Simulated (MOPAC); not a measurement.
# PM6-D3H4 run of C7H12 (1-ethyl-1-cyclopentene), part 2 of 2

MOPAC 23.2.5. The steps go on from the part before.

## 3. The doublet cation: the energy at PM6-D3H4

input.mop reads:

```
DISP 1SCF CHARGE=1 PM6-D3H4 AUX(PRECISION=6) T=10M THREADS=1


C     -2.376567 +1    -0.881441 +1    -0.441694 +1
C     -1.088502 +1    -1.400232 +1     0.209490 +1
C      0.025935 +1    -0.415567 +1     0.057367 +1
C      0.865634 +1    -0.293630 +1    -0.983345 +1
C      1.857902 +1     0.825443 +1    -0.786382 +1
C      1.497369 +1     1.441339 +1     0.593932 +1
C      0.310402 +1     0.604760 +1     1.140719 +1
H     -3.186688 +1    -1.634528 +1    -0.332440 +1
H     -2.200695 +1    -0.686875 +1    -1.523809 +1
H     -2.692830 +1     0.068842 +1     0.042882 +1
H     -0.795454 +1    -2.366366 +1    -0.272508 +1
H     -1.275106 +1    -1.595149 +1     1.293874 +1
H      0.884023 +1    -0.884594 +1    -1.881115 +1
H      2.895678 +1     0.425205 +1    -0.784226 +1
H      1.756223 +1     1.579920 +1    -1.597103 +1
H      1.198809 +1     2.503687 +1     0.476103 +1
H      2.364500 +1     1.381417 +1     1.283538 +1
H      0.587419 +1     0.094877 +1     2.088716 +1
H     -0.583503 +1     1.242331 +1     1.312809 +1
```

Command:

```bash
$ mopac input.mop
```

input.out:

```text
MOPAC v23.2.5
PM6-D3H4 CALCULATION RESULTS

 *  PM6-D3H4   - CORRECT DISPERSION AND HYDROGEN BOND TERMS USING THE D3H4 METHOD
 *
 *
 *
 *                 CHARGE ON SYSTEM = +1
 *
 *
 *
 *  1SCF       - DO 1 SCF AND THEN STOP
 *  THREADS=1  - MULTI-THREADING NOT USED
 *  AUX        - OUTPUT AUXILIARY INFORMATION
 *  DISP       - PRINT DISPERSION AND HYDROGEN BOND ENERGIES
DISP 1SCF CHARGE=1 PM6-D3H4 AUX(PRECISION=6) T=10M THREADS=1

   ATOM   CHEMICAL          X               Y               Z
  NUMBER   SYMBOL      (ANGSTROMS)     (ANGSTROMS)     (ANGSTROMS)

     1       C         -2.37656700  *  -0.88144100  *  -0.44169400  *
     2       C         -1.08850200  *  -1.40023200  *   0.20949000  *
     3       C          0.02593500  *  -0.41556700  *   0.05736700  *
     4       C          0.86563400  *  -0.29363000  *  -0.98334500  *
     5       C          1.85790200  *   0.82544300  *  -0.78638200  *
     6       C          1.49736900  *   1.44133900  *   0.59393200  *
     7       C          0.31040200  *   0.60476000  *   1.14071900  *
     8       H         -3.18668800  *  -1.63452800  *  -0.33244000  *
     9       H         -2.20069500  *  -0.68687500  *  -1.52380900  *
    10       H         -2.69283000  *   0.06884200  *   0.04288200  *
    11       H         -0.79545400  *  -2.36636600  *  -0.27250800  *
    12       H         -1.27510600  *  -1.59514900  *   1.29387400  *
    13       H          0.88402300  *  -0.88459400  *  -1.88111500  *
    14       H          2.89567800  *   0.42520500  *  -0.78422600  *
    15       H          1.75622300  *   1.57992000  *  -1.59710300  *
    16       H          1.19880900  *   2.50368700  *   0.47610300  *
    17       H          2.36450000  *   1.38141700  *   1.28353800  *
    18       H          0.58741900  *   0.09487700  *   2.08871600  *
    19       H         -0.58350300  *   1.24233100  *   1.31280900  *

          CARTESIAN COORDINATES

    NO.       ATOM           X           Y           Z

     1         C         -2.3766     -0.8814     -0.4417
     2         C         -1.0885     -1.4002      0.2095
     3         C          0.0259     -0.4156      0.0574
     4         C          0.8656     -0.2936     -0.9833
     5         C          1.8579      0.8254     -0.7864
     6         C          1.4974      1.4413      0.5939
     7         C          0.3104      0.6048      1.1407
     8         H         -3.1867     -1.6345     -0.3324
     9         H         -2.2007     -0.6869     -1.5238
    10         H         -2.6928      0.0688      0.0429
    11         H         -0.7955     -2.3664     -0.2725
    12         H         -1.2751     -1.5951      1.2939
    13         H          0.8840     -0.8846     -1.8811
    14         H          2.8957      0.4252     -0.7842
    15         H          1.7562      1.5799     -1.5971
    16         H          1.1988      2.5037      0.4761
    17         H          2.3645      1.3814      1.2835
    18         H          0.5874      0.0949      2.0887
    19         H         -0.5835      1.2423      1.3128

           Empirical Formula: C7 H12  =    19 atoms

      MOLECULAR POINT GROUP   :   C1

          UHF CALCULATION, NO. OF ALPHA ELECTRONS =   20
                           NO. OF BETA  ELECTRONS =   19

 -------------------------------------------------------------------------------
 DISP 1SCF CHARGE=1 PM6-D3H4 AUX(PRECISION=6) T=10M THREADS=1

     1SCF WAS SPECIFIED, SO BFGS WAS NOT USED
     SCF FIELD WAS ACHIEVED

                              PM6-D3H4 CALCULATION

          FINAL HEAT OF FORMATION =        198.61096 KCAL/MOL =     830.98827 KJ/MOL

          TOTAL ENERGY            =     -23341.25644 KCAL/MOL = ELECTRONIC ENERGY + CORE-CORE REPULSION
          ENERGY OF ATOMS         =      23530.06698 KCAL/MOL
                              SUM =        188.81054 KCAL/MOL
          DISPERSION ENERGY       =         -2.45932 KCAL/MOL
          H - H CORRECTION ENERGY =         12.25975 KCAL/MOL
                              SUM =        198.61096 KCAL/MOL = FINAL HEAT OF FORMATION

          TOTAL ENERGY            =      -1012.17268 EV
          ELECTRONIC ENERGY       =      -5006.55888 EV
          CORE-CORE REPULSION     =       3994.38621 EV
          COSMO AREA              =        152.47 SQUARE ANGSTROMS
          COSMO VOLUME            =        146.22 CUBIC ANGSTROMS

          IONIZATION POTENTIAL    =         15.596441 EV
          ALPHA SOMO LUMO (EV)    =        -15.596 -5.672
          BETA  SOMO LUMO (EV)    =        -16.468 -8.012
          NO. OF ALPHA ELECTRONS  =         20
          NO. OF BETA  ELECTRONS  =         19
          MOLECULAR WEIGHT        =         96.1718         POINT GROUP:  C1

          MOLECULAR DIMENSIONS (Angstroms)

            Atom       Atom       Distance
            H    17    H     8     6.52097
            H    19    H    13     4.07456
            H    15    H    12     3.46149

          SCF CALCULATIONS        =          1

          WALL-CLOCK TIME         =      0.031 SECONDS
          COMPUTATION TIME        =      0.027 SECONDS

   ATOM   CHEMICAL          X               Y               Z
  NUMBER   SYMBOL      (ANGSTROMS)     (ANGSTROMS)     (ANGSTROMS)

     1       C         -2.37656700  *  -0.88144100  *  -0.44169400  *
     2       C         -1.08850200  *  -1.40023200  *   0.20949000  *
     3       C          0.02593500  *  -0.41556700  *   0.05736700  *
     4       C          0.86563400  *  -0.29363000  *  -0.98334500  *
     5       C          1.85790200  *   0.82544300  *  -0.78638200  *
     6       C          1.49736900  *   1.44133900  *   0.59393200  *
     7       C          0.31040200  *   0.60476000  *   1.14071900  *
     8       H         -3.18668800  *  -1.63452800  *  -0.33244000  *
     9       H         -2.20069500  *  -0.68687500  *  -1.52380900  *
    10       H         -2.69283000  *   0.06884200  *   0.04288200  *
    11       H         -0.79545400  *  -2.36636600  *  -0.27250800  *
    12       H         -1.27510600  *  -1.59514900  *   1.29387400  *
    13       H          0.88402300  *  -0.88459400  *  -1.88111500  *
    14       H          2.89567800  *   0.42520500  *  -0.78422600  *
    15       H          1.75622300  *   1.57992000  *  -1.59710300  *
    16       H          1.19880900  *   2.50368700  *   0.47610300  *
    17       H          2.36450000  *   1.38141700  *   1.28353800  *
    18       H          0.58741900  *   0.09487700  *   2.08871600  *
    19       H         -0.58350300  *   1.24233100  *   1.31280900  *

                             CARTESIAN COORDINATES

   1    C       -2.376567000    -0.881441000    -0.441694000
   2    C       -1.088502000    -1.400232000     0.209490000
   3    C        0.025935000    -0.415567000     0.057367000
   4    C        0.865634000    -0.293630000    -0.983345000
   5    C        1.857902000     0.825443000    -0.786382000
   6    C        1.497369000     1.441339000     0.593932000
   7    C        0.310402000     0.604760000     1.140719000
   8    H       -3.186688000    -1.634528000    -0.332440000
   9    H       -2.200695000    -0.686875000    -1.523809000
  10    H       -2.692830000     0.068842000     0.042882000
  11    H       -0.795454000    -2.366366000    -0.272508000
  12    H       -1.275106000    -1.595149000     1.293874000
  13    H        0.884023000    -0.884594000    -1.881115000
  14    H        2.895678000     0.425205000    -0.784226000
  15    H        1.756223000     1.579920000    -1.597103000
  16    H        1.198809000     2.503687000     0.476103000
  17    H        2.364500000     1.381417000     1.283538000
  18    H        0.587419000     0.094877000     2.088716000
  19    H       -0.583503000     1.242331000     1.312809000

           Empirical Formula: C7 H12  =    19 atoms

      MOLECULAR POINT GROUP   :   C1

          ALPHA EIGENVALUES
 -35.96950 -32.58111 -30.53364 -29.51693 -26.32179 -25.22986 -23.81920 -21.75231
 -21.36946 -20.15899 -19.17067 -18.92512 -18.57385 -18.16027 -17.65039 -17.42646
 -17.07412 -16.87513 -16.49298 -15.59644  -5.67155  -2.34756  -2.00885  -1.54928
  -1.31217  -0.89627  -0.67970  -0.57398   0.18523   0.35651   0.57299   0.68080
   1.08510   1.21442   1.33958   1.39425   1.56809   1.67145   1.79737   2.43848

           BETA EIGENVALUES
 -35.78614 -32.52867 -30.38100 -29.40537 -26.25355 -25.11654 -23.66916 -21.52413
 -21.12134 -20.09557 -18.96714 -18.67856 -18.35917 -17.89442 -17.58288 -17.39252
 -16.83416 -16.55330 -16.46848  -8.01183  -4.35395  -2.21822  -1.88747  -1.44560
  -1.21829  -0.78615  -0.64138  -0.52627   0.30777   0.42650   0.64609   0.70002
   1.13618   1.26731   1.35665   1.41485   1.57383   1.67973   1.80463   2.44298

              NET ATOMIC CHARGES AND DIPOLE CONTRIBUTIONS

  ATOM NO.   TYPE          CHARGE      No. of ELECS.   s-Pop       p-Pop
    1          C          -0.413787        4.4138     1.09171     3.32207
    2          C          -0.351650        4.3516     1.09934     3.25231
    3          C           0.315710        3.6843     1.16217     2.52212
    4          C           0.013111        3.9869     1.16794     2.81895
    5          C          -0.311757        4.3118     1.10862     3.20314
    6          C          -0.236424        4.2364     1.09996     3.13647
    7          C          -0.362206        4.3622     1.11424     3.24797
    8          H           0.195225        0.8048     0.80478
    9          H           0.164286        0.8357     0.83571
   10          H           0.168206        0.8318     0.83179
   11          H           0.197707        0.8023     0.80229
   12          H           0.201187        0.7988     0.79881
   13          H           0.195912        0.8041     0.80409
   14          H           0.217854        0.7821     0.78215
   15          H           0.217251        0.7827     0.78275
   16          H           0.175622        0.8244     0.82438
   17          H           0.176087        0.8239     0.82391
   18          H           0.218336        0.7817     0.78166
   19          H           0.219331        0.7807     0.78067
 DIPOLE           X         Y         Z       TOTAL
 POINT-CHG.     0.850    -0.250    -0.496     1.015
 HYBRID         0.109    -0.182    -0.105     0.237
 SUM            0.959    -0.432    -0.601     1.212

          ATOMIC ORBITAL ELECTRON POPULATIONS

     Atom    s        px        py        pz
    1  C   1.09171   1.01356   1.17020   1.13831
    2  C   1.09934   0.99518   1.06862   1.18851
    3  C   1.16217   0.80899   0.81935   0.89379
    4  C   1.16794   0.89056   0.92378   1.00460
    5  C   1.10862   1.08470   1.03542   1.08301
    6  C   1.09996   1.04904   1.09335   0.99407
    7  C   1.11424   1.10990   1.05581   1.08227
    8  H   0.80478
    9  H   0.83571
   10  H   0.83179
   11  H   0.80229
   12  H   0.79881
   13  H   0.80409
   14  H   0.78215
   15  H   0.78275
   16  H   0.82438
   17  H   0.82391
   18  H   0.78166
   19  H   0.78067

                    (SZ)    =    0.500000
                    (S**2)  =    0.752198

          ATOMIC ORBITAL SPIN POPULATIONS

    Atom   Total    s     px     py     pz
         Atomic
    1  C  0.0304  0.003  0.022  0.002  0.003
    2  C -0.0074 -0.002 -0.004 -0.000 -0.001
    3  C  0.3125  0.004  0.121  0.129  0.058
    4  C  0.5548  0.011  0.214  0.223  0.108
    5  C -0.0032 -0.005 -0.001  0.000  0.002
    6  C  0.0033 -0.000  0.001  0.001  0.001
    7  C  0.0014 -0.003  0.006  0.004 -0.005
    8  H  0.0003  0.000
    9  H -0.0011 -0.001
   10  H -0.0009 -0.001
   11  H  0.0074  0.007
   12  H  0.0034  0.003
   13  H -0.0170 -0.017
   14  H  0.0335  0.034
   15  H  0.0326  0.033
   16  H  0.0029  0.003
   17  H  0.0024  0.002
   18  H  0.0223  0.022
   19  H  0.0222  0.022

 *                    *
 * JOB ENDED NORMALLY *
 *                    *

 TOTAL JOB TIME:             0.05 SECONDS

 == MOPAC DONE ==
```

Run time: 0.06 s. Hardware: 1 thread of Arm Neoverse N1, shared host.

## 4. Outcome

The summary covers parts 1 to 2.

Level: PM6-D3H4.

| quantity | value |
| --- | --- |
| run 2, PM6-D3H4: heat of formation | 1.4 kcal/mol |
| run 2, PM6-D3H4: lowest harmonic wavenumber | 37 cm⁻¹ |
| run 2, PM6-D3H4: highest harmonic wavenumber | 2854 cm⁻¹ |
| run 2, PM6-D3H4: zero-point energy | 424.7 kJ/mol |
| doublet cation: total energy | -37.19666 Eh |
| doublet cation: HOMO energy (over α and β) | -15.60 eV |
| doublet cation: LUMO energy (over α and β) | -8.01 eV |
| doublet cation: dispersion energy | -10.29 kJ/mol |
| doublet cation: heat of formation | 198.6 kcal/mol |
| doublet cation: ⟨S²⟩ | 0.752 |
| vertical ionisation energy (to the doublet cation) | 8.553 eV |

In words: The vertical ionisation energy comes to 8.55 eV (197 kcal/mol). All 51 modes (run 2, PM6-D3H4) are real, so the shape is a minimum at this level.
